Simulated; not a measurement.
# LaFeAsO (P4/nmm): energies of magnetic orders

Method: DFT PBE, scalar-relativistic, plane waves, PAW.

### 1 The starting structure

The structure is tetragonal, space group P4/nmm (No. 129). The conventional cell has a = 4.019 Å, b = 4.019 Å, c = 8.636 Å, α = 90.00°, β = 90.00°, γ = 90.00°. La (site symmetry 4mm) is surrounded by 4 O at 2.37 Å. Around Fe (site symmetry -4m2) lie 4 As at 2.34 Å. Around As (site symmetry 4mm) lie 4 Fe at 2.34 Å. O (site symmetry -4m2) is surrounded by 4 La at 2.37 Å.

As a file:

```xyz
8
Lattice="4.0185 0.0000 0.0000 0.0000 4.0185 0.0000 0.0000 0.0000 8.6364" Properties=species:S:1:pos:R:3 pbc="T T T"
La    2.0093    0.0000    1.2526
La    0.0000    2.0093    7.3838
Fe    0.0000    0.0000    4.3182
Fe    2.0093    2.0093    4.3182
As    2.0093    0.0000    5.5123
As    0.0000    2.0093    3.1241
O     0.0000    0.0000    0.0000
O     2.0093    2.0093    0.0000
```

An earlier run at PBE left this cell at 17.433 Å³/atom and -0.03 GPa (8×8×4 mesh).

### 2 Ferromagnetic, larger cell

input.yaml reads:

```yaml
crystal:
  lattice:
    - [4.018500909, 4.018500909, 0.0]
    - [-4.018500909, 4.018500909, 0.0]
    - [0.0, 0.0, 8.6364170941]
  atoms:
    - { symbol: La, position: [0.25, -0.25, 0.1450358632] }
    - { symbol: La, position: [0.25, 0.25, 0.8549641368] }
    - { symbol: Fe, position: [0.0, 0.0, 0.5], spin: 4.0 }
    - { symbol: Fe, position: [0.5, 0.0, 0.5], spin: 4.0 }
    - { symbol: As, position: [0.25, -0.25, 0.6382615868] }
    - { symbol: As, position: [0.25, 0.25, 0.3617384132] }
    - { symbol: O, position: [0.0, 0.0, 0.0] }
    - { symbol: O, position: [0.5, 0.0, 0.0] }
    - { symbol: La, position: [0.75, 0.25, 0.1450358632] }
    - { symbol: La, position: [0.75, 0.75, 0.8549641368] }
    - { symbol: Fe, position: [0.5, 0.5, 0.5], spin: 4.0 }
    - { symbol: Fe, position: [1.0, 0.5, 0.5], spin: 4.0 }
    - { symbol: As, position: [0.75, 0.25, 0.6382615868] }
    - { symbol: As, position: [0.75, 0.75, 0.3617384132] }
    - { symbol: O, position: [0.5, 0.5, 0.0] }
    - { symbol: O, position: [1.0, 0.5, 0.0] }
basis:
  ecutwfc: 420
  ecutrho_ratio: 4
kpoints:
  mp_grid: { grid: [4, 4, 4] }
hamiltonian:
  xc: pbe
scf:
  occupations: { method: gaussian, width: 0.05 }
  lower_state_search: "off"
output:
  forces: true
  stress: true
  eigenvalues: true
  populations: true
magnetization:
  spin_polarized: true
```

Started as:

```
dft run input.yaml --threads 4 --pin off --max-ram 10240MiB --backend cpu --events-out ev --progress --plain --runs-dir out
```

Q: Estimate wall time and peak memory on 4 threads of Intel Xeon at 2.50GHz (Skylake/Cascade Lake), shared host.

About 88 s, with a peak of 1.7 GiB.
